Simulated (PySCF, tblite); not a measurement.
# C₄H₉GeNO₂: geometry, infrared bands and NMR shifts

Wanted: the infrared bands and NMR shifts of C₄H₉GeNO₂ (`[H]/N=C\C(=C)[O][GeH2][O]C`), by calculation.

Programs: tblite 0.8.0 and PySCF 2.14.0, with density-fitted response routines of our own. Each step states its level of theory. These are calculated values for one molecule in the gas phase, unless marked as measured. Atoms count from 0, in the outputs and in this text.

## 1. The starting structure

17 atoms, charge 0, multiplicity 1; geometry from: force field or distance geometry start.

Bonds of the start (Å): C0–C1 1.34, C1–C2 1.46, C2–N3 1.30, C1–O4 1.41, O4–Ge5 1.81, Ge5–O6 1.81, O6–C7 1.40, C0–H8 1.09, C0–H9 1.08, C2–H10 1.09, N3–H11 1.05, Ge5–H12 1.56, Ge5–H13 1.56, C7–H14 1.12, C7–H15 1.10, C7–H16 1.11.

## 2. Relaxing the molecule with GFN2-xTB

Job settings and geometry (Å):

```
{"job": {"kind": "relax", "xc": "GFN2-xTB", "basis": "xTB"}, "charge": 0, "multiplicity": 1}
C     -1.498100     0.955700     0.711800
C     -1.359700     0.054400    -0.269000
C     -2.211900     0.123500    -1.449100
N     -2.116300    -0.713800    -2.433800
O     -0.402000    -0.981000    -0.179900
Ge     0.792700    -1.223600     1.161100
O      1.853000     0.232300     1.313400
C      2.550700     0.388800     0.110200
H     -2.245800     1.738300     0.630400
H     -0.909500     0.947300     1.613800
H     -2.969600     0.907400    -1.529500
H     -1.423400    -1.503300    -2.419800
H      0.028500    -1.443700     2.503800
H      1.669500    -2.473300     0.862100
H      1.839700     0.583000    -0.734300
H      3.207100     1.268700     0.202900
H      3.188200    -0.495800    -0.104000
```

Command:

```console
$ OMP_NUM_THREADS=1 python probes_run.py task.json out
```

This one command runs all jobs of the session in turn.

Standard output:

```text
step      E/eV     max force
  0    -709.87987    3.368
  1    -710.04980    2.367
  2    -710.15157    0.942
  3    -710.20810    0.568
  4    -710.24405    0.505
  5    -710.25945    0.369
  6    -710.28126    0.384
  7    -710.30304    0.411
  8    -710.32535    0.483
  9    -710.34118    0.316
 10    -710.34955    0.232
 11    -710.35530    0.232
 12    -710.36199    0.310
 13    -710.36986    0.337
 14    -710.37884    0.299
 15    -710.38732    0.250
 16    -710.39383    0.223
 17    -710.39875    0.167
 18    -710.40327    0.177
 19    -710.40782    0.160
 20    -710.41316    0.213
 21    -710.41918    0.210
 22    -710.42468    0.191
 23    -710.42910    0.187
 24    -710.43245    0.162
 25    -710.43489    0.164
 26    -710.43704    0.164
 27    -710.43910    0.148
 28    -710.44070    0.104
 29    -710.44165    0.071
 30    -710.44208    0.046
 31    -710.44234    0.047
 32    -710.44261    0.052
 33    -710.44298    0.054
 34    -710.44346    0.057
 35    -710.44397    0.069
 36    -710.44438    0.068
 37    -710.44468    0.047
 38    -710.44495    0.045
 39    -710.44519    0.038
 40    -710.44536    0.034
 41    -710.44548    0.033
 42    -710.44559    0.024
 43    -710.44570    0.028
 44    -710.44580    0.021
 45    -710.44588    0.020
 46    -710.44596    0.025
 47    -710.44605    0.025
 48    -710.44613    0.022
 49    -710.44618    0.016
 50    -710.44622    0.019
 51    -710.44626    0.022
 52    -710.44631    0.026
 53    -710.44637    0.026
 54    -710.44642    0.015
 55    -710.44646    0.014
 56    -710.44650    0.016
 57    -710.44655    0.025
 58    -710.44660    0.021
 59    -710.44663    0.010
```

Hardware: 1 thread of Arm Neoverse V1, shared host.

Step by step: (not every step is listed)

```
step  energy from step 0 (eV)  largest force (eV/Å)
   0                   0.0000                3.3677
   1                  -0.1699                2.3670
   2                  -0.2717                0.9416
   3                  -0.3282                0.5683
   4                  -0.3642                0.5050
   5                  -0.3796                0.3691
   6                  -0.4014                0.3842
   7                  -0.4232                0.4112
   8                  -0.4455                0.4833
  12                  -0.4821                0.3099
  16                  -0.5140                0.2227
  20                  -0.5333                0.2133
  24                  -0.5526                0.1620
  28                  -0.5608                0.1038
  32                  -0.5627                0.0519
  36                  -0.5645                0.0677
  40                  -0.5655                0.0338
  44                  -0.5659                0.0214
  48                  -0.5663                0.0224
  52                  -0.5664                0.0260
  54                  -0.5666                0.0151
  55                  -0.5666                0.0136
  56                  -0.5666                0.0157
  57                  -0.5667                0.0247
  58                  -0.5667                0.0207
  59                  -0.5668                0.0096
```

Close pairs (by a distance rule), those that changed most:

```
   bond  before (Å)  after (Å)  change (Å)
Ge5–H12       1.561      1.495      -0.066
 Ge5–O6       1.808      1.745      -0.062
Ge5–H13       1.556      1.499      -0.057
  C1–O4       1.413      1.358      -0.055
 O4–Ge5       1.812      1.765      -0.048
  C2–N3       1.296      1.257      -0.039
 N3–H11       1.051      1.022      -0.029
 C7–H14       1.121      1.093      -0.028
```

The final coordinates are the input of the step that follows.

## 3. Vibrational analysis with GFN2-xTB

Job settings and geometry (Å):

```
{"job": {"kind": "ir", "xc": "GFN2-xTB", "basis": "xTB"}, "charge": 0, "multiplicity": 1}
C     -1.573699     1.012499     0.721798
C     -1.393829     0.052136    -0.183959
C     -2.139400     0.036954    -1.457851
N     -2.026494    -0.796755    -2.391989
O     -0.533826    -0.990739    -0.049639
Ge     0.709940    -1.342148     1.151848
O      1.907044    -0.072282     1.172783
C      2.630389     0.452103     0.077128
H     -2.280571     1.803768     0.553030
H     -1.012821     1.023378     1.643446
H     -2.854405     0.843509    -1.588748
H     -1.339934    -1.529914    -2.205543
H      0.244971    -1.286884     2.571668
H      1.171237    -2.648002     0.578398
H      1.968939     0.734390    -0.746096
H      3.151425     1.340166     0.436776
H      3.364036    -0.267195    -0.292959
```

Standard output:

```text
mode    cm-1     km/mol
  1      22.8      1.03
  2      42.9      0.62
  3      68.7      0.19
  4     101.6      8.72
  5     111.5      2.44
  6     127.5      0.45
  7     165.1      4.06
  8     198.7      9.43
  9     259.6     33.99
 10     417.1      5.17
 11     437.9     35.64
 12     455.9     63.45
 13     484.3     84.18
 14     522.1     96.29
 15     598.6     15.77
 16     647.5      9.61
 17     683.4      5.21
 18     689.5    217.66
 19     747.7    159.97
 20     797.0      4.04
 21     845.2     51.50
 22     871.7     52.39
 23     978.1     88.72
 24    1056.2    123.34
 25    1072.6     57.74
 26    1129.8      1.10
 27    1139.0      5.44
 28    1155.3    112.37
 29    1244.1    112.63
 30    1333.7     54.81
 31    1384.1     24.38
 32    1413.8      0.46
 33    1478.3      4.00
 34    1481.9      2.42
 35    1651.9     96.77
 36    1705.5    161.27
 37    1968.2    129.22
 38    2020.6    417.61
 39    2938.3     37.01
 40    2954.7     32.47
 41    2985.3     27.86
 42    3013.6     43.71
 43    3078.7     20.61
 44    3149.0     20.48
 45    3294.4      7.87
```

Which atoms move in the most intense modes:

```
cm⁻¹  km/mol                        atoms
 690   217.7           H13 57 %, H12 29 %
 748   160.0           H12 52 %, H13 45 %
1056   123.3             O6 50 %, C7 44 %
1155   112.4  H11 45 %, H10 30 %, N3 12 %
1244   112.6            C1 59 %, H10 12 %
1706   161.3             C2 51 %, N3 38 %
1968   129.2           H13 74 %, H12 26 %
2021   417.6           H12 73 %, H13 25 %
```

## 4. Shielding tensors: PBE0/pcSseg-1

The job, as its differences from that of step 3:

```diff
@@ -1,2 +1,2 @@
-{"job": {"kind": "ir", "xc": "GFN2-xTB", "basis": "xTB"}, "charge": 0, "multiplicity": 1}
+{"job": {"kind": "nmr", "xc": "PBE0", "basis": "pcSseg-1"}, "charge": 0, "multiplicity": 1}
 C     -1.573699     1.012499     0.721798
```

With the program's defaults for keys left out, this is: GIAO PBE0/pcSseg-1 NMR shielding, non-relativistic, gas phase.

Standard output:

```text
coarse grid: 65864 points
cycle   1  E = -2438.8814137519  dE =  4.587e-01  |g| = 1.275e+00  |ddm| = 3.868e+00
cycle   2  E = -2438.5478115169  dE =  3.336e-01  |g| = 1.839e+00  |ddm| = 2.065e+00
cycle   3  E = -2439.0736611012  dE = -5.258e-01  |g| = 2.709e-01  |ddm| = 1.478e+00
cycle   4  E = -2439.0861491282  dE = -1.249e-02  |g| = 9.368e-02  |ddm| = 2.343e-01
cycle   5  E = -2439.0874948216  dE = -1.346e-03  |g| = 3.558e-02  |ddm| = 1.012e-01
cycle   6  E = -2439.0877831377  dE = -2.883e-04  |g| = 8.832e-03  |ddm| = 3.687e-02
cycle   7  E = -2439.0877958146  dE = -1.268e-05  |g| = 3.109e-03  |ddm| = 7.627e-03
cycle   8  E = -2439.0877975392  dE = -1.725e-06  |g| = 7.045e-04  |ddm| = 2.488e-03
final grid: 139632 points
cycle   9  E = -2439.0877473501  dE =  1.359e-08  |g| = 1.080e-03  |ddm| = 3.069e-03
cycle  10  E = -2439.0877468825  dE =  4.676e-07  |g| = 1.934e-03  |ddm| = 2.108e-03
cycle  11  E = -2439.0877475468  dE = -6.644e-07  |g| = 1.700e-04  |ddm| = 1.406e-03
cycle  12  E = -2439.0877475524  dE = -5.572e-09  |g| = 2.386e-05  |ddm| = 1.373e-04
cycle  13  E = -2439.0877475526  dE = -1.419e-10  |g| = 9.584e-06  |ddm| = 3.153e-05
converged SCF energy = -2439.0877475526

GIAO shielding tensors (ppm)
atom      isotropic    diamagn.    paramagn.     s11        s22        s33       span
  0 C       85.332     258.929    -173.597     -5.542    100.043    161.495    167.037
  1 C       25.703     252.624    -226.921    -79.368     49.849    106.628    185.997
  2 C       19.489     251.349    -231.860    -91.092     39.072    110.488    201.580
  3 N      -85.643     326.070    -411.713   -418.218   -111.911    273.200    691.418
  4 O      216.255     409.364    -193.109    129.564    199.594    319.607    190.044
  5 Ge    1343.194    2757.964   -1414.769   1284.065   1328.007   1417.511    133.446
  6 O      307.607     402.577     -94.970    237.562    317.493    367.766    130.204
  7 C      130.464     245.086    -114.622    100.644    105.383    185.364     84.720
  8 H       26.945      31.660      -4.715     24.951     25.832     30.051      5.099
  9 H       26.743      34.268      -7.526     23.818     25.050     31.360      7.542
 10 H       23.862      28.529      -4.666     21.615     22.856     27.115      5.499
 11 H       20.167      37.595     -17.428      9.913     22.162     28.427     18.514
 12 H       26.301      29.645      -3.344     20.145     20.877     37.881     17.736
 13 H       26.390      29.770      -3.380     19.127     21.772     38.271     19.144
 14 H       27.841      33.084      -5.243     22.608     26.939     33.976     11.368
 15 H       27.633      29.079      -1.446     23.433     24.954     34.512     11.079
 16 H       27.922      29.278      -1.356     23.821     25.154     34.791     10.970
```

It took 43 s on 1 thread of Arm Neoverse V1, shared host; peak memory 1 GiB.

Shifts follow as δ = σ(reference) − σ, with reference shieldings (ppm) from runs at the same level and on the same kind of geometry: 1H TMS 31.72, 13C TMS 186.9, 15N NH3 267.7, 17O H2O 336.1, 73Ge GeMe4 1331. The references are single molecules in the gas phase, so shifts against H2O, NH3, PH3, H3PO4 or CFCl3 are not on the usual liquid scales and can be off by tens of ppm. Atoms listed in one row are averaged.

```
        atoms                            environment  σ (ppm)  δ (ppm)
           C2               carbon bonded to C, N, H     19.5    167.4
           C1                carbon bonded to 2 C, O     25.7    161.2
           C0                carbon bonded to C, 2 H     85.3    101.6
           C7                carbon bonded to O, 3 H    130.5     56.5
          H11     hydrogen on a nitrogen bonded to C    20.17    11.55
          H10    hydrogen on a carbon bonded to C, N    23.86     7.85
     H12, H13  hydrogen on a germanium bonded to 2 O    26.35     5.37
           H9       hydrogen on a carbon bonded to C    26.74     4.97
           H8       hydrogen on a carbon bonded to C    26.94     4.77
H14, H15, H16       hydrogen on a carbon bonded to O    27.80     3.92
           N3                nitrogen bonded to C, H    -85.6    353.4
           O4                 oxygen bonded to C, Ge    216.3    119.8
           O6                 oxygen bonded to C, Ge    307.6     28.5
          Ge5           germanium bonded to 2 O, 2 H     1343      -12
```

Charges from the same density, by scheme (e):

```
atoms  Mulliken    IAO  Hirshfeld  ESP fit
   C0     -0.16  -0.38      -0.13    -0.70
   C1      0.12   0.18       0.06     0.29
   C2      0.05   0.02       0.03     0.31
   N3     -0.32  -0.42      -0.23    -0.72
   O4     -0.73  -0.57      -0.21    -0.41
  Ge5      0.96   1.06       0.50     0.67
   O6     -0.73  -0.61      -0.25    -0.41
   C7     -0.01  -0.20      -0.04    -0.16
```

Mayer bond orders: C0–C1 1.81, C1–C2 1.01, C2–N3 2.05, C1–O4 0.99, O4–Ge5 0.72, Ge5–O6 0.87, O6–C7 0.89.

## 5. Summary of results

| quantity | value |
| --- | --- |
| strongest single infrared mode (GFN2-xTB) | 2021 cm⁻¹, 418 km/mol |
| zero-point energy (GFN2-xTB) | 75.7 kcal/mol |
| 13C shifts against TMS (PBE0/pcSseg-1) | 167.4, 161.2, 101.6, 56.5 ppm |
| 1H shifts against TMS (PBE0/pcSseg-1, means over atoms taken as alike) | 11.55, 7.85, 5.37, 4.97, 4.77, 3.92 ppm |
| 15N shifts against NH3 (PBE0/pcSseg-1) | 353.4 ppm |
| 17O shifts against H2O (PBE0/pcSseg-1) | 119.8, 28.5 ppm |
| 73Ge shifts against GeMe4 (PBE0/pcSseg-1) | -12 ppm |

What this shows: The optimisation took 59 steps and gained 0.567 eV; among the close pairs (by a distance rule), Ge5–H12 changed most, from 1.561 to 1.495 Å. No mode is imaginary among the 45: a minimum at this level. The strongest single mode, at 2021 cm⁻¹, moves mainly H12. Unscaled tight-binding wavenumbers are off by several per cent, some by more. Its intensities can rank the bands wrongly. At PBE0/pcSseg-1: The largest span, 691 ppm, is at N3, where the paramagnetic term is -412 ppm. Spin-orbit coupling is left out, which matters for shieldings and couplings at and beside the heavy atoms.
